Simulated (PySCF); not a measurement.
# GeH2Cl (SMILES [Cl][GeH2]): UB3LYP/STO-3G

What is the energy change on altering one bond length of GeH2Cl at UB3LYP/STO-3G? The job is set up through a Python script.

The results are computed with PySCF 2.14.0.

7 further runs of the same task are left out: 7 set aside as unsound or not needed.

### Step 1. The system as given

GeH2Cl: 4 atoms, total charge 0, spin state doublet. SMILES: `[Cl][GeH2]`. The shape is that of a PBE0-D4/def2-TZVP optimisation.

Bond lengths: Cl1–Ge2 2.156 Å, Ge2–H3 1.546 Å, Ge2–H4 1.546 Å. Angles: Cl1–Ge2–H3 106.8°, Cl1–Ge2–H4 106.8°, H3–Ge2–H4 112.3°.

### Step 2. A single-point energy at UB3LYP/STO-3G

Input file calc.py:

```python
# [Cl][GeH2]
from pyscf import gto, dft

molecule = gto.Mole()
molecule.atom = '''
Cl    -1.562900     0.305200     0.993500
Ge     0.106700    -0.451100    -0.141600
H      0.072700     0.259600    -1.514200
H      1.383400    -0.113700     0.662300
'''
molecule.max_memory = 1860
molecule.charge = 0
molecule.verbose = 3
molecule.basis = 'sto-3g'
molecule.spin = 1
molecule.build()

myscf = dft.UKS(molecule, xc='b3lyp')
myscf.grids.level = 5
myscf.conv_tol = 1e-10
myscf.kernel()
if not myscf.converged:
    myscf = myscf.newton().run(myscf.mo_coeff, myscf.mo_occ)

e_final = myscf.e_tot
print(f'total energy: {e_final:.8f} hartree')
```

Run with:

```console
$ OMP_NUM_THREADS=1 python calc.py
```

What it wrote:

```text
WARN: HOMO -0.396950352815344 >= LUMO -0.396950352815341

converged SCF energy = -2509.40709802217  <S^2> = 0.75059331  2S+1 = 2.0005932
total energy: -2509.40709802 hartree
```

Wall time 6.3 s (1 thread of Arm Neoverse V1, shared host); peak memory 0.24 GiB.

### Step 3. The distorted shape at the same level

Input file mol.xyz:

```xyz
4
ClGeH2
Cl    -1.522100    -0.547632     2.640604
Ge     0.147500    -1.303932     1.505504
H      0.072700     0.259600    -1.514200
H      1.424200    -0.966532     2.309404
```

Input file run.py:

```python
from pyscf import gto, dft

mol = gto.M(
    atom='mol.xyz',
    max_memory=1860,
    spin=1,
    verbose=3,
    basis='sto-3g',
)

myscf = dft.UKS(mol, xc='b3lyp')
myscf.conv_tol = 1e-10
myscf.grids.level = 5
myscf.kernel()
if not myscf.converged:
    myscf = myscf.newton().run(myscf.mo_coeff, myscf.mo_occ)

energy = myscf.e_tot
print('Final energy', energy)
```

Run with:

```console
$ OMP_NUM_THREADS=1 python run.py
```

What it wrote:

```text
WARN: HOMO -0.344115031870309 >= LUMO -0.344115031870311

converged SCF energy = -2509.25911958689  <S^2> = 0.76012824  2S+1 = 2.0101027
Final energy -2509.2591195868868
```

Run time: 12 s. Hardware: 1 thread of Arm Neoverse V1, shared host; peak memory 0.24 GiB.

### Step 4. Outcome

At UB3LYP/STO-3G:

| quantity | value |
| --- | --- |
| first shape: total energy | -2509.40710 Eh |
| first shape: dipole moment | 2.43 D |
| first shape: HOMO energy (highest over α and β) | -4.17 eV |
| first shape: LUMO energy (lowest over α and β) | -1.02 eV |
| first shape: ⟨S²⟩ | 0.751 |
| distorted shape: total energy | -2509.25912 Eh |
| distorted shape: dipole moment | 1.99 D |
| distorted shape: HOMO energy (highest over α and β) | -3.82 eV |
| distorted shape: LUMO energy (lowest over α and β) | -0.55 eV |
| distorted shape: ⟨S²⟩ | 0.760 |
| energy change with the Ge2–H3 bond stretched from 1.546 to 3.401 Å | 4.027 eV |

In words: With the Ge2–H3 bond stretched from 1.546 to 3.401 Å the energy rises by 4.03 eV (93 kcal/mol). The first shape isn't relaxed at this level, so the change isn't measured from a minimum. The minimal basis adds a large error of its own. Mulliken charges (first shape) run from -0.31 on Cl1 to +0.45 on Ge2.
